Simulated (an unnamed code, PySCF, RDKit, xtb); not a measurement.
# CBr4: from the formula to a structure

Task: start from the formula CBr4, draw up candidate structures, narrow them down in stages, and characterise the one that lies lowest at 298.15 K.

The funnel: GFN2-xTB relaxations, single points with a density functional, relaxations at PBE0-D3(BJ)/pcseg-1, harmonic vibrations, and a last energy at a higher level. All values are calculated.

7 further runs of the same task are left out: 7 set aside as unsound or not needed.

### Step 1. Drawing up candidates

A program enumerates the bonding patterns with one Lewis structure each (two rings at most, one unusual centre or charged pair), with their diastereomers. O–O, O–halogen and N–halogen bonds and N–N–N chains are not drawn. That gives 1 candidate.

| label | SMILES | spin |
| --- | --- | --- |
| c244 | BrC(Br)(Br)Br | singlet |

Candidates are built by distance geometry, with a force field where one applies, in up to four conformers (letters a to d). 6 starts with atoms placed at random are added, to find patterns that the rules miss.

### Step 2. Cheap relaxation of all starts

All 7 starts are relaxed the same way. One of them, c137 (atoms placed at random), in full:

start.xyz reads:

```xyz
5
c137
C      0.809600     0.411730    -0.331910
Br    -1.476290     0.702640    -0.812760
Br     1.205810    -1.247240     0.089910
Br    -0.082720    -0.610290     1.716690
Br    -0.270020     1.425370     1.452790
```

Launch:

```
$ xtb start.xyz --gfn 2 --opt
```

The log of the run, cut to the lines that bear on the results:

```text
* xtb version 6.7.1
[...]
          :  # basis functions                  44          :
[...]
          :  # electrons                        32          :
[...]
          :  Hamiltonian                  GFN2-xTB          :
[...]
          :  net charge                          0          :
          :  unpaired electrons                  0          :
[...]
   *** convergence criteria satisfied after 23 iterations ***
[...]
   *** GEOMETRY OPTIMIZATION CONVERGED AFTER 15 ITERATIONS ***
[...]
   *** convergence criteria satisfied after 3 iterations ***
[...]
         ::                     SUMMARY                     ::
         :::::::::::::::::::::::::::::::::::::::::::::::::::::
         :: total energy             -18.367960295680 Eh    ::
         :: gradient norm              0.000986486842 Eh/a0 ::
         :: HOMO-LUMO gap              1.417165359260 eV    ::
         ::.................................................::
         :: SCC energy               -18.390127648100 Eh    ::
         :: -> isotropic ES           -0.003002715472 Eh    ::
         :: -> anisotropic ES          0.004073831570 Eh    ::
         :: -> anisotropic XC         -0.004273977161 Eh    ::
         :: -> dispersion             -0.007099999863 Eh    ::
         :: repulsion energy           0.022167352420 Eh    ::
         :: add. restraining           0.000000000000 Eh    ::
         :: total charge              -0.000000000000 e     ::
         :::::::::::::::::::::::::::::::::::::::::::::::::::::
[...]
        16        2.0000           -0.4194277             -11.4132 (HOMO)
        17                         -0.3673478              -9.9960 (LUMO)
[...]
     #   Z          covCN         q      C6AA      α(0)
     1   6          1.848    -0.004    31.267     9.033
     2  35          1.341    -0.013   185.391    21.954
     3  35          1.347    -0.013   185.394    21.954
     4  35          0.983     0.023   184.323    21.890
     5  35          0.988     0.008   184.759    21.916
[...]
     #   Z sym  total        # sym  WBO       # sym  WBO       # sym  WBO
 ---------------------------------------------------------------------------
     1   6      2.961 --     3      1.457     2      1.452
     2  35      1.617 --     1      1.452     3      0.151
     3  35      1.624 --     1      1.457     2      0.151
     4  35      1.283 --     5      1.272
     5  35      1.343 --     4      1.272
 ---------------------------------------------------------------------------
[...]
molecular dipole:
                 x           y           z       tot (Debye)
 q only:       -0.030       0.011       0.206
   full:       -0.002       0.071      -0.082       0.276
molecular quadrupole (traceless):
[...]
          | TOTAL ENERGY              -18.367960295680 Eh   |
          | GRADIENT NORM               0.000986486842 Eh/α |
          | HOMO-LUMO GAP               1.417165359260 eV   |
           -------------------------------------------------
[...]
```

### Step 3. Distinct minima at GFN2-xTB

7 of the 7 relaxations converged; 1 ended on a minimum already found. 6 distinct structures remain:

| label | start | SMILES after | spin | energy (kcal/mol) | note |
| --- | --- | --- | --- | --- | --- |
| c244a | drawn | BrC(Br)(Br)Br | singlet | 0.0 |  |
| c542 | random | [Br][Br][C]([Br])[Br] ‡ | singlet | 27.1 |  |
| c137 | random | BrBr.Br[C]Br | singlet | 38.4 | fell apart |
| c544 | random | BrBr.Br[C]Br | singlet | 38.4 | fell apart |
| c391 | random | [Br][Br][C][Br][Br] ‡ | singlet | 71.8 |  |
| c106 | random | [Br][Br][C][Br][Br] ‡ | singlet | 74.3 |  |

‡ marks the bonded skeleton alone, with all bonds drawn single: no Lewis structure was assigned that passes a check against the bond lengths.

### Step 4. Screening with a density functional

A choice of the minima (the low ones first, few conformers of a pattern, up to a cap) and the lowest that fell apart get a single point at r2SCAN-D4/def2-SVP on the tight-binding geometry, and one at HF/STO-3G for comparison. The lowest singlets are also tried as triplets at the same geometry (label ending in t). The first, c244a:

input.yaml reads:

```yaml
crystal:
  periodic: [false, false, false]
  atoms:
    - symbol: C
      position_ang: [-0.410366, -0.075198, 2.759531]
    - symbol: Br
      position_ang: [-0.885902, 0.874907, 1.135528]
    - symbol: Br
      position_ang: [-1.985330, -0.274945, 3.875388]
    - symbol: Br
      position_ang: [0.287334, -1.828706, 2.307313]
    - symbol: Br
      position_ang: [0.940978, 0.928353, 3.724747]
basis:
  gaussian:
    orbitals: def2-SVP
hamiltonian:
  xc: {name: r2SCAN}
  dispersion: d4
scf:
  lower_state_search: off
```

Launch:

```
$ dft run input.yaml --threads 2 --pin off --max-ram 4350MiB --events-out events.jsonl --progress --plain --runs-dir runs
```

The log of the run:

```text
Warning: RAYON_NUM_THREADS=2 ignored (pool sized by the plan → 2); use --threads N
Functional definition: r2SCAN
  name "r2SCAN"
  parameter k0 = 0.174
  parameter k1 = 0.065
  parameter a1 = 4.9479
  exchange = r2scan_x(k0 = k0, k1 = k1, a1 = a1)
  correlation = r2scan_c
these checks for a lower state are left out or cut short: stability, starts, cluster_reference, orbital_swaps, neighbouring_geometries, increment
1538 factors; their error is unknown
mean field evaluation 1: about -281185.3456 eV, gradient 1.1e1 eV
mean field evaluation 2: about -281185.1775 eV, gradient 1.3e1 eV
mean field evaluation 4: about -281185.5133 eV, gradient 4.7e-1 eV
mean field evaluation 8: about -281185.2952 eV, gradient 8.9e-3 eV
mean field -281185.29518184 eV, -10333.3690036940 hartree, gradient 6.4e-6 eV, S^2 0.000000; 0 other end points of the search recorded, 0 dependent functions left out
reference -281185.29518893 eV, -10333.3690039546 hartree; 73, 73 occupied and 69, 69 virtual orbitals, 1538 factors
Total energy: -281185.35331835 eV, -10333.3711401714 hartree
Checks for a lower state left out: stability, starts, cluster_reference, orbital_swaps, neighbouring_geometries, increment
```

Run time: 3.3 s. Hardware: 2 threads of Arm Neoverse V2, shared host.

Relative energies in kcal/mol, each column from its lowest structure that stays in one piece:

| label | SMILES | spin | GFN2-xTB | HF/STO-3G | r2SCAN-D4/def2-SVP |
| --- | --- | --- | --- | --- | --- |
| c244a | BrC(Br)(Br)Br | singlet | 0.0 | 0.0 | 0.0 |
| c542 | [Br][Br][C]([Br])[Br] ‡ | singlet | 27.1 | 105.8 | 33.4 |
| c542t | [Br][Br][C]([Br])[Br] ‡ | triplet | – | – | 56.0 |
| c137 | BrBr.Br[C]Br | singlet | 38.4 | 76.6 | 66.0 |
| c244at | BrC(Br)(Br)Br | triplet | – | – | 85.9 |
| c391 | [Br][Br][C][Br][Br] ‡ | singlet | 71.8 | 220.0 | 86.1 |
| c106 | [Br][Br][C][Br][Br] ‡ | singlet | 74.3 | 223.7 | 102.5 |
| c391t | [Br][Br][C][Br][Br] ‡ | triplet | – | – | 107.7 |

‡ marks the bonded skeleton alone, with all bonds drawn single: no Lewis structure was assigned that passes a check against the bond lengths.

### Step 5. Third filter: density-functional geometries

3 candidates are relaxed at PBE0-D3(BJ)/pcseg-1 (chosen among the lowest in one piece, with other spins of them). The first, c244a:

input.yaml reads:

```yaml
crystal:
  periodic: [false, false, false]
  atoms:
    - {symbol: C, position_ang: [-0.410366, -0.075198, 2.759531]}
    - {symbol: Br, position_ang: [-0.885902, 0.874907, 1.135528]}
    - {symbol: Br, position_ang: [-1.985330, -0.274945, 3.875388]}
    - {symbol: Br, position_ang: [0.287334, -1.828706, 2.307313]}
    - {symbol: Br, position_ang: [0.940978, 0.928353, 3.724747]}
basis:
  gaussian:
    orbitals: pcseg-1.json
scf:
  lower_state_search: off
hamiltonian:
  xc: {name: PBE0}
  dispersion: d3bj
relax:
  f_tol: 0.003
```

The basis set pcseg-1 is read from a file made from the Basis Set Exchange's data (not shown).

Launch:

```
$ dft run input.yaml --threads 2 --pin off --max-ram 4350MiB --events-out events.jsonl --progress --plain --runs-dir runs
```

The log of the run, cut to the lines that bear on the results:

```text
Warning: RAYON_NUM_THREADS=2 ignored (pool sized by the plan → 2); use --threads N
[...]
Functional definition: PBE0
  name "PBE0"
[...]
1234 factors; integrals over basis functions are off by at most 2.6e-4 eV
[...]
mean field -281154.82677965 eV, -10332.2493105657 hartree, gradient 1.8e-6 eV, S^2 0.000000; 0 other end points of the search recorded, 0 dependent functions left out
[...]
reference -281154.82680445 eV, -10332.2493114773 hartree; 73, 73 occupied and 49, 49 virtual orbitals, 1234 factors
relax step   1: F+E_penalty+E_count = -281155.06874743 eV  Δ(F+E_penalty+E_count) = +0.000e0 eV  max|allowed force component| = 5.646e-2 eV/Å  Δτ_max = 0.0000 Å  (12 SCF iters, accepted)
[...]
relax step   3: F+E_penalty+E_count = -281155.06911666 eV  Δ(F+E_penalty+E_count) = -4.402e-5 eV  max|allowed force component| = 3.081e-3 eV/Å  Δτ_max = 0.0023 Å  (14 SCF iters, accepted)
[...]
relax step   4: F+E_penalty+E_count = -281155.06911761 eV  Δ(F+E_penalty+E_count) = -9.515e-7 eV  max|allowed force component| = 1.908e-5 eV/Å  Δτ_max = 0.0003 Å  (12 SCF iters, accepted)
Total energy: -281155.06914245 eV, -10332.2582172345 hartree
Atom 0 at    -0.410657    -0.075118     2.760501 Å, force    -0.000007    -0.000003     0.000002 eV/Å
Atom 1 at    -0.885553     0.875003     1.133175 Å, force     0.000004    -0.000004    -0.000006 eV/Å
Atom 2 at    -1.988214    -0.275412     3.877478 Å, force    -0.000019    -0.000003     0.000009 eV/Å
Atom 3 at     0.287878    -1.830483     2.305324 Å, force     0.000003    -0.000003    -0.000010 eV/Å
Atom 4 at     0.943260     0.930420     3.726029 Å, force     0.000019     0.000013     0.000006 eV/Å
Dipole moment:     0.000000     0.000000     0.000001 e Å
Checks for a lower state left out: stability, starts, cluster_reference, orbital_swaps, neighbouring_geometries, increment
```

Wall time 17 s (2 threads of Arm Neoverse V2, shared host).

Energy change by step (eV): 0.0000, -0.0003, -0.0004, -0.0004.

After the run. Bond lengths: C1–Br2 1.943 Å, C1–Br3 1.943 Å, C1–Br4 1.943 Å, C1–Br5 1.943 Å. Angles: Br2–C1–Br3 109.5°, Br2–C1–Br4 109.5°, Br2–C1–Br5 109.5°, Br3–C1–Br4 109.5°, Br3–C1–Br5 109.5°, Br4–C1–Br5 109.5°.

### Step 6. The relaxed candidates

| label | spin | r2SCAN-D4/def2-SVP (kcal/mol) | PBE0-D3(BJ)/pcseg-1, relaxed (kcal/mol) | time | note |
| --- | --- | --- | --- | --- | --- |
| c244a | singlet | 0.0 | 0.0 | 17 s |  |
| c542 | singlet | 33.4 | 39.9 | 35 s |  |
| c542t | triplet | 56.0 | 47.7 | 3.6 min | rearranged to Br[C](Br)Br.[Br] |

c244a: Bond lengths: C1–Br2 1.943 Å, C1–Br3 1.943 Å, C1–Br4 1.943 Å, C1–Br5 1.943 Å. Angles: Br2–C1–Br3 109.5°, Br2–C1–Br4 109.5°, Br2–C1–Br5 109.5°, Br3–C1–Br4 109.5°, Br3–C1–Br5 109.5°, Br4–C1–Br5 109.5°.

c542: Bond lengths: C1–Br2 1.818 Å, Br2–Br3 2.650 Å, C1–Br4 1.869 Å, C1–Br5 1.869 Å. Angles: C1–Br2–Br3 135.5°, Br2–C1–Br4 119.6°, Br2–C1–Br5 119.6°, Br4–C1–Br5 116.0°.

c542t: Bond lengths: C1–Br2 1.908 Å, C1–Br4 1.869 Å, C1–Br5 1.869 Å. Angles: Br2–C1–Br4 116.3°, Br2–C1–Br5 116.3°, Br4–C1–Br5 118.1°.

### Step 7. Harmonic analysis of the finalists

Harmonic vibrations at PBE0-D3(BJ)/pcseg-1 test each finalist and give the zero-point energy and the thermal terms. The first, c244a:

input.yaml reads:

```yaml
crystal:
  periodic: [false, false, false]
  atoms:
    - {symbol: C, position_ang: [-0.410657, -0.075118, 2.760501]}
    - {symbol: Br, position_ang: [-0.885553, 0.875003, 1.133175]}
    - {symbol: Br, position_ang: [-1.988214, -0.275412, 3.877478]}
    - {symbol: Br, position_ang: [0.287878, -1.830483, 2.305324]}
    - {symbol: Br, position_ang: [0.943260, 0.930420, 3.726029]}
basis:
  gaussian:
    orbitals: pcseg-1.json
scf:
  lower_state_search: "off"
phonons: {}
hamiltonian:
  xc: {name: PBE0}
  dispersion: d3bj
```

The basis set pcseg-1 is read from a file made from the Basis Set Exchange's data (not shown).

Launch:

```
$ dft run input.yaml --threads 2 --pin off --max-ram 4350MiB --events-out events.jsonl --progress --plain --runs-dir runs
```

The log of the run, cut to the lines that bear on the results:

```text
Warning: RAYON_NUM_THREADS=2 ignored (pool sized by the plan → 2); use --threads N
Functional definition: PBE0
  name "PBE0"
[...]
1240 factors; integrals over basis functions are off by at most 1.1e-4 eV
[...]
mean field -281154.82734110 eV, -10332.2493311988 hartree, gradient 2.3e-6 eV, S^2 0.000000; 0 other end points of the search recorded, 0 dependent functions left out
[...]
reference -281154.82736595 eV, -10332.2493321118 hartree; 73, 73 occupied and 49, 49 virtual orbitals, 1240 factors
[...]
1240 factors; integrals over basis functions are off by at most 1.1e-4 eV
mean field -281154.82728226 eV, -10332.2493290362 hartree, gradient 2.3e-6 eV, S^2 0.000000; 0 other end points of the search recorded, 0 dependent functions left out
[...]
reference -281154.82730710 eV, -10332.2493299492 hartree; 73, 73 occupied and 49, 49 virtual orbitals, 1240 factors
[...]
reference -281154.82734306 eV, -10332.2493312707 hartree; 73, 73 occupied and 49, 49 virtual orbitals, 1240 factors
Total energy: -281155.06914732 eV, -10332.2582174135 hartree
Atom 0 at    -0.410657    -0.075118     2.760501 Å, force    -0.000003     0.000001    -0.000001 eV/Å
Atom 1 at    -0.885553     0.875003     1.133175 Å, force    -0.000002     0.000005    -0.000009 eV/Å
Atom 2 at    -1.988214    -0.275412     3.877478 Å, force    -0.000008    -0.000001     0.000006 eV/Å
Atom 3 at     0.287878    -1.830483     2.305324 Å, force     0.000004    -0.000012    -0.000003 eV/Å
Atom 4 at     0.943260     0.930420     3.726029 Å, force     0.000009     0.000007     0.000007 eV/Å
Dipole moment:     0.000000    -0.000000     0.000000 e Å
Vibrations: 126.98 126.98 184.47 184.47 184.47 274.45 672.75 672.75 672.76 cm⁻¹, zero-point energy 0.192180 eV
Checks for a lower state left out: stability, starts, cluster_reference, orbital_swaps, neighbouring_geometries, increment
```

Wall time 47 s (2 threads of Arm Neoverse V2, shared host).

### Step 8. Zero-point energy and free-energy terms

At 298.15 K and 1 atm, ideal gas, rigid rotor and harmonic oscillator:

| label | SMILES | spin | point group | lowest mode (cm⁻¹) | zero-point (kcal/mol) | G − E (kcal/mol) |
| --- | --- | --- | --- | --- | --- | --- |
| c244a | BrC(Br)(Br)Br | singlet | Td | 127 | 4.4 | -16.2 |
| c542 | [Br][Br][C]([Br])[Br] ‡ | singlet | Cs | 36 | 4.1 | -19.4 |
| c542t | Br[C](Br)Br.[Br] | triplet | Cs | 28 | 3.7 | -20.9 |

‡ marks the bonded skeleton alone, with all bonds drawn single: no Lewis structure was assigned that passes a check against the bond lengths.

### Step 9. Energies at the top level

Each finalist gets a single point at CCSD(T)/def2-SVP + MP2/def2-TZVPP - MP2/def2-SVP.

c244a, CCSD(T)/def2-SVP:

input.yaml, as its differences from that of step 7:

```diff
@@ -9,9 +9,3 @@
 basis:
-  gaussian:
-    orbitals: pcseg-1.json
-scf:
-  lower_state_search: "off"
-phonons: {}
-hamiltonian:
-  xc: {name: PBE0}
-  dispersion: d3bj
+  gaussian: {orbitals: def2-SVP}
+correlation: {method: ccsd_t, frozen_orbitals: {C: 1, Br: 9}}
```

Launch:

```
$ dft run input.yaml --threads 2 --pin off --max-ram 4350MiB --events-out events.jsonl --progress --plain --runs-dir runs
```

The log of the run, cut to the lines that bear on the results:

```text
Warning: RAYON_NUM_THREADS=2 ignored (pool sized by the plan → 2); use --threads N
Functional definition: HF
  name "HF"
[...]
1356 factors; integrals over basis functions are off by at most 6.0e-4 eV
[...]
mean field -280989.67242693 eV, -10326.1800000491 hartree, gradient 1.5e-6 eV, S^2 0.000000; 0 other end points of the search recorded, 0 dependent functions left out
37 core orbitals not correlated: weight in the atoms' cores, before any rotation towards them, 1.000 or more for the frozen orbitals, at most 0.000 for the correlated occupied ones
reference -280989.67242693 eV, -10326.1800000491 hartree; 36, 36 occupied and 69, 69 virtual orbitals, 1356 factors
second order -29.21500427 eV of doubles, -0.00000000 eV of singles
cycle   1  -28.37868500 eV  change    8.4e-1 eV  update   1.2e-1
[...]
cycle   8  -29.14492657 eV  change    1.4e-5 eV  update   4.5e-5
perturbative correction -0.82753924 eV, -0.0304115060 hartree
Total energy: -281019.64489274 eV, -10327.2814678514 hartree
```

Wall time 15 s (2 threads of Arm Neoverse V2, shared host); peak memory 0.65 GiB.

### Step 10. c244a at MP2/def2-TZVPP

input.yaml reads:

```yaml
crystal:
  periodic: [false, false, false]
  atoms:
    - symbol: C
      position_ang: [-0.410657, -0.075118, 2.760501]
    - symbol: Br
      position_ang: [-0.885553, 0.875003, 1.133175]
    - symbol: Br
      position_ang: [-1.988214, -0.275412, 3.877478]
    - symbol: Br
      position_ang: [0.287878, -1.830483, 2.305324]
    - symbol: Br
      position_ang: [0.943260, 0.930420, 3.726029]
basis:
  gaussian:
    orbitals: def2-TZVPP
total_charge: 0
correlation:
  method: mp2
  frozen_orbitals: {C: 1, Br: 9}
```

Launch:

```
$ dft run input.yaml --threads 2 --pin off --max-ram 4350MiB --events-out events.jsonl --progress --plain --runs-dir runs
```

The log of the run:

```text
Warning: RAYON_NUM_THREADS=2 ignored (pool sized by the plan → 2); use --threads N
Functional definition: HF
  name "HF"
  exchange = exact_x
  correlation = 0
1514 factors; integrals over basis functions are off by at most 4.4e-4 eV
mean field evaluation 1: about -281021.4369 eV, gradient 3.4e1 eV
mean field evaluation 2: about -281021.7358 eV, gradient 3.4e1 eV
mean field evaluation 4: about -281025.3108 eV, gradient 3.7e0 eV
mean field evaluation 8: about -281025.4001 eV, gradient 1.9e-1 eV
mean field -281025.40031502 eV, -10327.4929757191 hartree, gradient 6.4e-6 eV, S^2 0.000000; 0 other end points of the search recorded, 0 dependent functions left out
37 core orbitals not correlated: weight in the atoms' cores, before any rotation towards them, 1.000 or more for the frozen orbitals, at most 0.000 for the correlated occupied ones
reference -281025.40031502 eV, -10327.4929757191 hartree; 36, 36 occupied and 150, 150 virtual orbitals, 1514 factors
second order -34.91669372 eV of doubles, -0.00000000 eV of singles
Total energy: -281060.31700874 eV, -10328.7761405458 hartree
```

It took 11 s on 2 threads of Arm Neoverse V2, shared host; peak memory 0.81 GiB.

### Step 11. c542 at CCSD(T)/def2-SVP

input.yaml reads:

```yaml
crystal:
  periodic: [false, false, false]
  atoms:
    - symbol: C
      position_ang: [-0.344138, 1.068957, -0.016455]
    - symbol: Br
      position_ang: [0.468567, -0.024107, -1.220391]
    - symbol: Br
      position_ang: [1.935610, -2.226608, -1.084902]
    - symbol: Br
      position_ang: [-1.950026, 0.534910, 0.777218]
    - symbol: Br
      position_ang: [0.679296, 2.297018, 0.952281]
basis:
  gaussian:
    orbitals: def2-SVP
correlation:
  method: ccsd_t
  frozen_orbitals: {C: 1, Br: 9}
```

Launch:

```
$ dft run input.yaml --threads 2 --pin off --max-ram 4350MiB --events-out events.jsonl --progress --plain --runs-dir runs
```

The log of the run, cut to the lines that bear on the results:

```text
Warning: RAYON_NUM_THREADS=2 ignored (pool sized by the plan → 2); use --threads N
Functional definition: HF
  name "HF"
[...]
1357 factors; integrals over basis functions are off by at most 8.5e-4 eV
[...]
mean field -280987.04034735 eV, -10326.0832729087 hartree, gradient 1.8e-6 eV, S^2 0.000000; 0 other end points of the search recorded, 0 dependent functions left out; unrestricted orbitals would lower it
unrestricted determinant -280988.30270760 eV, -10326.1296637921 hartree, S^2 0.9305
37 core orbitals not correlated: weight in the atoms' cores, before any rotation towards them, 1.000 or more for the frozen orbitals, at most 0.000 for the correlated occupied ones
reference -280987.04034735 eV, -10326.0832729087 hartree; 36, 36 occupied and 69, 69 virtual orbitals, 1357 factors
second order -29.95902508 eV of doubles, -0.00000000 eV of singles
cycle   1  -28.61372895 eV  change     1.3e0 eV  update   1.8e-1
[...]
cycle  13  -29.66596370 eV  change   -2.2e-5 eV  update   7.2e-5
perturbative correction -1.11347352 eV, -0.0409193973 hartree
Total energy: -281017.81978458 eV, -10327.2143963637 hartree
```

It took 37 s on 2 threads of Arm Neoverse V2, shared host; peak memory 0.71 GiB.

For c542 the log finds that unrestricted Hartree-Fock orbitals lie lower, a sign to watch the closed-shell reference there.

(Continued in part 2 of 2.)
